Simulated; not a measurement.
# LuAlP2 (ordered alloy on rocksalt lattice): Wannier inputs, tried as typed

Which of these Wannier inputs for LuAlP2 (ordered alloy on rocksalt lattice) end well? Each is run as it stands.

Computed with an electronic-structure code (plane waves, PAW; the settings change from run to run, as each input shows, unless a step's input says otherwise).

3 further runs of the same task are left out: 3 that didn't finish. Runs told in other sessions of the task aren't counted.

**1. The starting structure**

Symmetry: R-3m, No. 166, trigonal system. Conventional cell: a = 3.753 Å, b = 3.753 Å, c = 18.260 Å, α = 90.00°, β = 90.00°, γ = 120.00°. Al (site symmetry -3m) is surrounded by 6 P at 2.56 Å. Lu (site symmetry -3m) is surrounded by 6 P at 2.74 Å. P (site symmetry 3m) has 3 Al at 2.56 Å and 3 Lu at 2.74 Å in its first shell of neighbours.

Structure file:

```xyz
4
Lattice="1.8763 1.0833 6.0868 -1.8763 1.0833 6.0868 0.0000 -2.1665 6.0868" Properties=species:S:1:pos:R:3 pbc="T T T"
Al    1.8763    1.0833    6.0868
Lu    0.0000    0.0000    9.1302
P     0.0000    0.0000    4.7271
P     0.0000    0.0000   13.5334
```

Cell and atoms come from an earlier r2SCAN relaxation. No run includes spin-orbit coupling, which matters for Lu.

**2. Input 1**

The input, input.yaml:

```yaml
crystal:
  lattice:
    - [1.8762713707, 1.083265781, 6.0868318965]
    - [-1.8762713707, 1.083265781, 6.0868318965]
    - [0.0, -2.1665315619, 6.0868318965]
  atoms:
    - { symbol: Al, position: [1.0, 0.0, 0.0] }
    - { symbol: Lu, position: [0.5, 0.5, 0.5] }
    - { symbol: P, position: [0.2588714076, 0.2588714076, 0.2588714076] }
    - { symbol: P, position: [0.7411285924, 0.7411285924, 0.7411285924] }
kpoints:
  mp_grid: { grid: [6, 6, 6] }
  band_path:
    path:
      - [[0.0, 0.0, 0.0], [0.5, 0.5, 0.5], [0.812218085922, 0.187781914078, 0.5]]
      - [[0.5, -0.187781914078, 0.187781914078], [0.5, -1.260836165834e-16, 1.527436925939e-17], [0.0, 0.0, 0.0], [0.343890957039, -0.343890957039, 2.664642890069e-17]]
      - [[0.656109042961, -2.521672331669e-16, 0.343890957039], [0.5, -1.814882402455e-16, 0.5], [0.0, 0.0, 0.0]]
    npoints: 10
hamiltonian:
  xc: pbe
scf:
  occupations: { method: fermi_dirac, width: 0.02 }
  n_extra_bands: 6
output:
  forces: false
  stress: false
  eigenvalues: true
  wannier:
    kmesh: [6, 6, 6]
    projections: [{ species: Lu, l: d, shell: 5 }]
    minimise: true
    write_hr: true
    conv_tol: 1.0e-08
    max_iter: 3000
```

Started as:

```bash
dft run input.yaml --threads 4 --pin off --max-ram 3686MiB --backend cpu --events-out ev --progress --plain --runs-dir out
```

What it wrote, shortened:

```text
Warning: RAYON_NUM_THREADS=4 ignored (pool sized by the plan → 4); use --threads N
[...]
Lu: projections on atomic orbitals take those of the free atom [Kr 4d10] 4f14 5s2 5p6 5d1 6s2, of charge +0.00 (hamiltonian.pseudopotentials.projection_atoms); the dataset's partial waves leave at most 5.1e-5 of an orbital's norm unspanned inside its sphere
scf.n_extra_bands = 6 over 19 filled bands (N_el = 38.0): the run solves 25 bands
[...]
Pseudopotentials: kind: paw
Pseudopotential: Al, paw, valence charge 3, recommended cutoff 420 eV (normal), Al.paw
Pseudopotential: Lu, paw, valence charge 25, recommended cutoff 420 eV (normal), Lu.paw
Pseudopotential: P, paw, valence charge 5, recommended cutoff 420 eV (normal), P.paw
Functional definition: PBE
[...]
Crystal: 4 atoms, lattice volume = 74.229 Å³
Basis set: ecut = 420 eV, 1443 PW (Γ), FFT grids on a1−a3, a2−a3, a3
Bands: 25, of which v1, the nominal top of the filled ones, is band 19 counted from 1 (18 counted from 0)
Symmetry: 12 space group operations
Space group: R-3m (ITA 166), of the structure as read, at distance tolerance 4.2e-5 Å
k-points: 32 of 216
[...]
SCF iter   1: F=—  HF=-16784.724340 eV  |F-HF|=—  |Δ(HF+E_count)|=         —  Δρ=1.89e-3  dr2=7.01e-3  ethr=1.77e-3  ⟨swp⟩=7.3  Hψ=4400  notcnv=0
[...]
SCF iter   7: F=-16784.722400 eV  HF=-16784.722400 eV  |F-HF|=1.96e-9  |Δ(HF+E_count)|=   4.61e-8  Δρ=1.04e-5  dr2=8.81e-8  ethr=2.63e-10  ⟨swp⟩=7.8  Hψ=3823  notcnv=0
[...]
NSCF: frozen V_eff on 73 k-points
NSCF: frozen V_eff on 35 k-points
WARN: eigensolver did not converge in 6 slots of this pass, the one above among them; of largest residual over every band (k=3): 1 band(s) unlocked (lowest unlocked band 23, counted from 0; max residual 6.15e-4 eV among the unlocked bands, 6.15e-4 eV over every band); of lowest unlocked [...]
the Wannier pass solved 35 of the 216 points of its mesh, and has the states at the others by symmetry: states obtained by the crystal's operations at points that were solved too leave a residual of 3.40e-13 eV (read by the count's bands and the next), within 8.33e-6 eV
NSCF: frozen V_eff on 35 k-points
the Wannier pass solved 35 of the 216 points of its mesh, and has the states at the others by symmetry: states obtained by the crystal's operations at points that were solved too leave a residual of 4.42e-13 eV (read by the count's bands and the next), within 8.33e-6 eV
NSCF: frozen V_eff on 35 k-points
the Wannier pass solved 35 of the 216 points of its mesh, and has the states at the others by symmetry: states obtained by the crystal's operations at points that were solved too leave a residual of 5.01e-13 eV (read by the count's bands and the next), within 8.33e-6 eV
SCF converged after 7 iterations
Free energy (F): -16784.722400 eV
[...]
E sigma→0 (E₀):  -16784.722041 eV
Entropy (-TS):   -0.000719 eV (-0.180 meV/atom)
Fermi energy:    10.851411 eV
[...]
--- Band table (eV; the first three rows and the last of 32) ---
  k-point 0: bands = ["-45.0895", "-15.8790", "-15.7126", "-15.7126", "-1.4476", "1.1807", "4.8530", "6.1065", "6.1067", "6.1067", "6.1290", "6.1505", "6.1505", "6.1906", "9.2630", "9.2630", "10.8662", "10.8662", "11.4496", "12.8537", "13.2301", "13.2301", "13.9813", "14.1560", "14.9732"]
[...]
Wannier search: line search 1 of at most 3000: gauge-dependent spread (as the search counts it) 1.4743379 Å², largest recent change 2.4e-1 Å² and fall left 5.0e-4 Å² against conv_tol 1.0e-8 Å², 0 stops escaped
```

Run time: 6.5 s. Hardware: 4 threads of Arm Neoverse V2, shared host; peak memory 0.47 GiB.

The run ended, but the log doubts its result. The cause: the eigensolver left some bands unconverged. The analysis is set aside.

**3. Input 2**

input.yaml: that of step 2 with these lines changed.

```diff
@@ -19,3 +19,3 @@
 hamiltonian:
-  xc: pbe
+  xc: r2scan
 scf:
@@ -29,3 +29,3 @@
     kmesh: [6, 6, 6]
-    projections: [{ species: Lu, l: d, shell: 5 }]
+    projections: [{ species: P, l: s, shell: 3 }, { species: P, l: p, shell: 3 }]
     minimise: true
@@ -34 +34,5 @@
     max_iter: 3000
+  write_density: true
+  write_potential: true
+  elf: true
+  volumetric_format: npy
```

Started as:

```bash
dft run input.yaml --threads 4 --pin off --max-ram 3686MiB --backend cpu --events-out ev --progress --plain --runs-dir out
```

What it wrote, shortened:

```text
Warning: RAYON_NUM_THREADS=4 ignored (pool sized by the plan → 4); use --threads N
[...]
Lu: projections on atomic orbitals take those of the free atom [Kr 4d10] 4f14 5s2 5p6 5d1 6s2, of charge +0.00 (hamiltonian.pseudopotentials.projection_atoms); the dataset's partial waves leave at most 5.1e-5 of an orbital's norm unspanned inside its sphere
scf.n_extra_bands = 6 over 19 filled bands (N_el = 38.0): the run solves 25 bands
[...]
[... 1 set-up line as earlier in the session ...]
Pseudopotential: Al, paw, valence charge 3, recommended cutoff 500 eV (meta_gga), Al.paw
Pseudopotential: Lu, paw, valence charge 25, recommended cutoff 500 eV (meta_gga), Lu.paw
Pseudopotential: P, paw, valence charge 5, recommended cutoff 500 eV (meta_gga), P.paw
Functional definition: r2SCAN
[...]
Crystal: 4 atoms, lattice volume = 74.229 Å³
Basis set: ecut = 500 eV, 1901 PW (Γ), FFT grids on a1−a2, a2, −a2+a3, exchange–correlation on 120×192×120 points (64 copies of the dense FFT grid, shifted against one another)
[...]
NSCF: frozen V_eff on 73 k-points
NSCF: frozen V_eff on 35 k-points
WARN: eigensolver did not converge in 6 slots of this pass, the one above among them; of largest residual over every band (k=8): 1 band(s) unlocked (lowest unlocked band 24, counted from 0; max residual 4.44e-3 eV among the unlocked bands, 4.44e-3 eV over every band); of lowest unlocked [...]
the Wannier pass solved 35 of the 216 points of its mesh, and has the states at the others by symmetry: states obtained by the crystal's operations at points that were solved too leave a residual of 3.19e-13 eV (read by the count's bands and the next), within 8.33e-6 eV
SCF converged after 8 iterations
Free energy (F): -16806.442554 eV
[...]
E sigma→0 (E₀):  -16806.442377 eV
Entropy (-TS):   -0.000354 eV (-0.088 meV/atom)
Fermi energy:    10.978478 eV
[...]
--- Band table (eV; the first three rows and the last of 32) ---
[... band rows left out ...]
[...]
Wannier search: line search 1 of at most 3000: gauge-dependent spread (as the search counts it) 5.8518273 Å², largest recent change 7.7e-1 Å² and fall left 4.2e-3 Å² against conv_tol 1.0e-8 Å², 0 stops escaped
```

Wall time 5.8 s (4 threads of Arm Neoverse V2, shared host); peak memory 0.6 GiB.

The run ended, but the log doubts its result. The cause: the eigensolver left some bands unconverged. The analysis is set aside.

**4. Input 3**

input.yaml: that of step 3 with these lines changed.

```diff
@@ -29,3 +29,3 @@
     kmesh: [6, 6, 6]
-    projections: [{ species: P, l: s, shell: 3 }, { species: P, l: p, shell: 3 }]
+    projections: [{ species: Lu, l: d, shell: 5 }, { species: P, l: p, shell: 3 }]
     minimise: true
@@ -34,5 +34 @@
     max_iter: 3000
-  write_density: true
-  write_potential: true
-  elf: true
-  volumetric_format: npy
```

Started as:

```bash
dft run input.yaml --threads 4 --pin off --max-ram 3686MiB --backend cpu --events-out ev --progress --plain --runs-dir out
```

What it wrote, shortened:

```text
Warning: RAYON_NUM_THREADS=4 ignored (pool sized by the plan → 4); use --threads N
[...]
Lu: projections on atomic orbitals take those of the free atom [Kr 4d10] 4f14 5s2 5p6 5d1 6s2, of charge +0.00 (hamiltonian.pseudopotentials.projection_atoms); the dataset's partial waves leave at most 5.1e-5 of an orbital's norm unspanned inside its sphere
scf.n_extra_bands = 6 over 19 filled bands (N_el = 38.0): the run solves 25 bands
[...]
[... 5 set-up lines as earlier in the session ...]
[...]
Crystal: 4 atoms, lattice volume = 74.229 Å³
Basis set: ecut = 500 eV, 1901 PW (Γ), FFT grids on a1−a3, a2−a3, a3, exchange–correlation on 120×120×192 points (64 copies of the dense FFT grid, shifted against one another)
[...]
WARN: eigensolver did not converge in 6 slots of this pass, the one above among them; of largest residual over every band (k=8): 1 band(s) unlocked (lowest unlocked band 24, counted from 0; max residual 1.15e-3 eV among the unlocked bands, 1.15e-3 eV over every band); of lowest unlocked [...]
NSCF: frozen V_eff on 35 k-points
the Wannier pass solved 35 of the 216 points of its mesh, and has the states at the others by symmetry: states obtained by the crystal's operations at points that were solved too leave a residual of 4.15e-13 eV (read by the count's bands and the next), within 8.33e-6 eV
NSCF: frozen V_eff on 35 k-points
the Wannier pass solved 35 of the 216 points of its mesh, and has the states at the others by symmetry: states obtained by the crystal's operations at points that were solved too leave a residual of 4.43e-13 eV (read by the count's bands and the next), within 8.33e-6 eV
SCF converged after 8 iterations
Free energy (F): -16806.442554 eV
[...]
E sigma→0 (E₀):  -16806.442377 eV
Entropy (-TS):   -0.000354 eV (-0.088 meV/atom)
Fermi energy:    10.978478 eV
[...]
--- Band table (eV; the first three rows and the last of 32) ---
[... band rows left out ...]
[...]
Wannier search: line search 1 of at most 3000: gauge-dependent spread (as the search counts it) 3.9801187 Å², largest recent change 9.7e-1 Å² and fall left 3.4e-3 Å² against conv_tol 1.0e-8 Å², 0 stops escaped
```

It took 13 s on 4 threads of Arm Neoverse V2, shared host; peak memory 0.75 GiB.

The run ended, but the log doubts its result. The cause: the eigensolver left some bands unconverged. The analysis is set aside.

**5. Input 4**

input.yaml: that of step 4 with these lines changed.

```diff
@@ -29,3 +29,3 @@
     kmesh: [6, 6, 6]
-    projections: [{ species: Lu, l: d, shell: 5 }, { species: P, l: p, shell: 3 }]
+    projections: [{ species: P, l: p, shell: 3 }]
     minimise: true
@@ -34 +34,5 @@
     max_iter: 3000
+  write_density: true
+  write_potential: true
+  elf: true
+  volumetric_format: npy
```

Started as:

```bash
dft run input.yaml --threads 4 --pin off --max-ram 3686MiB --backend cpu --events-out ev --progress --plain --runs-dir out
```

What it wrote, shortened:

```text
Warning: RAYON_NUM_THREADS=4 ignored (pool sized by the plan → 4); use --threads N
[...]
Lu: projections on atomic orbitals take those of the free atom [Kr 4d10] 4f14 5s2 5p6 5d1 6s2, of charge +0.00 (hamiltonian.pseudopotentials.projection_atoms); the dataset's partial waves leave at most 5.1e-5 of an orbital's norm unspanned inside its sphere
scf.n_extra_bands = 6 over 19 filled bands (N_el = 38.0): the run solves 25 bands
[...]
[... 5 set-up lines as earlier in the session ...]
[...]
Crystal: 4 atoms, lattice volume = 74.229 Å³
Basis set: ecut = 500 eV, 1901 PW (Γ), FFT grids on a1−a2, a2, −a2+a3, exchange–correlation on 120×192×120 points (64 copies of the dense FFT grid, shifted against one another)
[...]
NSCF: frozen V_eff on 73 k-points
NSCF: frozen V_eff on 35 k-points
WARN: eigensolver did not converge in 6 slots of this pass, the one above among them; of largest residual over every band (k=8): 1 band(s) unlocked (lowest unlocked band 24, counted from 0; max residual 4.44e-3 eV among the unlocked bands, 4.44e-3 eV over every band); of lowest unlocked [...]
the Wannier pass solved 35 of the 216 points of its mesh, and has the states at the others by symmetry: states obtained by the crystal's operations at points that were solved too leave a residual of 3.19e-13 eV (read by the count's bands and the next), within 8.33e-6 eV
SCF converged after 8 iterations
Free energy (F): -16806.442554 eV
[...]
E sigma→0 (E₀):  -16806.442377 eV
Entropy (-TS):   -0.000354 eV (-0.088 meV/atom)
Fermi energy:    10.978478 eV
[...]
--- Band table (eV; the first three rows and the last of 32) ---
[... band rows left out ...]
[...]
Wannier search: line search 1 of at most 3000: gauge-dependent spread (as the search counts it) 0.8793830 Å², largest recent change 8.9e-2 Å² and fall left 1.1e-4 Å² against conv_tol 1.0e-8 Å², 0 stops escaped
```

Run time: 5.7 s. Hardware: 4 threads of Arm Neoverse V2, shared host; peak memory 0.59 GiB.

The run ended, but the log doubts its result. The cause: the eigensolver left some bands unconverged. The analysis is set aside.

**6. Input 5**

input.yaml: that of step 5 with these lines changed.

```diff
@@ -19,3 +19,3 @@
 hamiltonian:
-  xc: r2scan
+  xc: pbe
 scf:
@@ -28,4 +28,4 @@
   wannier:
-    kmesh: [6, 6, 6]
-    projections: [{ species: P, l: p, shell: 3 }]
+    kmesh: [1, 1, 1]
+    projections: [{ species: Lu, l: d, shell: 5 }, { species: P, l: p, shell: 3 }]
     minimise: true
@@ -33,6 +33,2 @@
     conv_tol: 1.0e-08
-    max_iter: 3000
-  write_density: true
-  write_potential: true
-  elf: true
-  volumetric_format: npy
+    max_iter: 1000
```

Started as:

```bash
dft run input.yaml --threads 4 --pin off --max-ram 3686MiB --backend cpu --events-out ev --progress --plain --runs-dir out
```

What it wrote, shortened:

```text
Warning: RAYON_NUM_THREADS=4 ignored (pool sized by the plan → 4); use --threads N
[...]
Lu: projections on atomic orbitals take those of the free atom [Kr 4d10] 4f14 5s2 5p6 5d1 6s2, of charge +0.00 (hamiltonian.pseudopotentials.projection_atoms); the dataset's partial waves leave at most 5.1e-5 of an orbital's norm unspanned inside its sphere
scf.n_extra_bands = 6 over 19 filled bands (N_el = 38.0): the run solves 25 bands
[...]
[... 5 set-up lines as earlier in the session ...]
[...]
Crystal: 4 atoms, lattice volume = 74.229 Å³
Basis set: ecut = 420 eV, 1443 PW (Γ), FFT grids on a1−a3, a2−a3, a3
Bands: 25, of which v1, the nominal top of the filled ones, is band 19 counted from 1 (18 counted from 0)
[... 1 set-up line as earlier in the session ...]
[...]
SCF iter   7: F=-16784.722400 eV  HF=-16784.722400 eV  |F-HF|=1.96e-9  |Δ(HF+E_count)|=   4.61e-8  Δρ=1.04e-5  dr2=8.81e-8  ethr=2.63e-10  ⟨swp⟩=7.8  Hψ=3823  notcnv=0
[...]
NSCF: frozen V_eff on 73 k-points
NSCF: frozen V_eff on 1 k-points
NSCF: frozen V_eff on 1 k-points
SCF converged after 7 iterations
Free energy (F): -16784.722400 eV
[...]
E sigma→0 (E₀):  -16784.722041 eV
Entropy (-TS):   -0.000719 eV (-0.180 meV/atom)
Fermi energy:    10.851411 eV
[...]
--- Band table (eV; the first three rows and the last of 32) ---
[... band rows left out ...]
[...]
Wannier search: line search 1 of at most 1000: gauge-dependent spread (as the search counts it) 1.2729798 Å², largest recent change 1.4e-2 Å² and fall left 5.3e-2 Å² against conv_tol 1.0e-8 Å², 0 stops escaped
Wannier search: line search 100 of at most 1000: gauge-dependent spread (as the search counts it) 1.0728837 Å², largest recent change 2.8e-5 Å² and fall left 4.1e-5 Å² against conv_tol 1.0e-8 Å², 0 stops escaped
WARN: <dir> 2 periodic images of 2 elements of H(R) lie 4.88e-4 to 1.95e-3 Å beyond their element's nearest image, near the 9.77e-4 Å window within which an element is shared among its images; whether they share it moves the interpolated H(k) by 2.2e0 eV (Frobenius norm, root mean square [...]
```

Run time: 2 s. Hardware: 4 threads of Arm Neoverse V2, shared host; peak memory 0.39 GiB.

wannier.win names the bands that the functions span: combinations of 5-26 (counted from 1; 19 are filled by count, though the bands overlap). Combinations are drawn from entangled bands, so such a model needn't follow any one band.

The head of wannier.spreads.toml:

```toml
omega_i_ang2 = 9.560212730191015
omega_d_ang2 = 0.0028579215045370604
omega_od_ang2 = 0.9239959051164743
omega_total_ang2 = 10.487066556812026
least_projectability = 0.7825483126742125
b_vectors_match_mmn = true
n_iter = 163
converged = true
rejected_fitted_steps = 19
```

The functions (centres in Å, on-site energies from the highest level of the last filled band):

```
 n       x       y       z  spread (Å²)  on-site (eV)  nearest atoms  distance (Å)
 1  -0.938  -1.625   9.130        0.921         0.456        Lu2 Lu2          1.88
 2   0.000   0.000   9.130        1.121         2.122            Lu2          0.00
 3   0.000   0.000   9.130        1.121         2.126            Lu2          0.00
 4   1.876   0.000   9.130        0.920         0.463        Lu2 Lu2          1.88
 5  -0.938   1.625   9.130        0.922         0.464        Lu2 Lu2          1.88
 6   0.004   0.003   4.750        1.137        -2.176             P3          0.02
 7   0.224   0.160   5.028        0.802        -0.350             P3          0.41
 8  -0.027  -0.274   5.028        0.802        -0.350             P3          0.41
 9  -0.004  -0.003  13.510        1.137        -2.176             P4          0.02
10  -0.224  -0.160  13.232        0.802        -0.350             P4          0.41
11   0.027   0.274  13.232        0.802        -0.350             P4          0.41
```

Along the path each interpolated band stays within 0.67, 0.80, 0.69, 0.63, 0.99, 1.48, 1.33, 0.79, 0.79, 0.69, 0.76 eV of the nearest computed level, from the lowest band up.

Misses of an eV or more mean that the model does not follow those bands.

**Diagnosis.** No error, yet the numbers are spoiled by the input. The Wannier mesh is a single point. Cure: use at least a few divisions an axis.

**7. Summary**

```tsv
input	settings	ended	result	fault	time
1	PBE, 5 functions, 6×6×6	ended with warnings		the eigensolver left some bands unconverged	6.5 s
2	r2SCAN, 8 functions, 6×6×6	ended with warnings		the eigensolver left some bands unconverged	5.8 s
3	r2SCAN, 11 functions, 6×6×6	ended with warnings		the eigensolver left some bands unconverged	13 s
4	r2SCAN, 6 functions, 6×6×6	ended with warnings		the eigensolver left some bands unconverged	5.7 s
5	PBE, 11 functions, 1×1×1	converged	spread 10.49 Å²	the Wannier mesh is a single point	2 s
```

**Reading.** 4 ended with warnings, 1 converged. These values shouldn't be quoted for the material: the settings weren't chosen for accuracy.
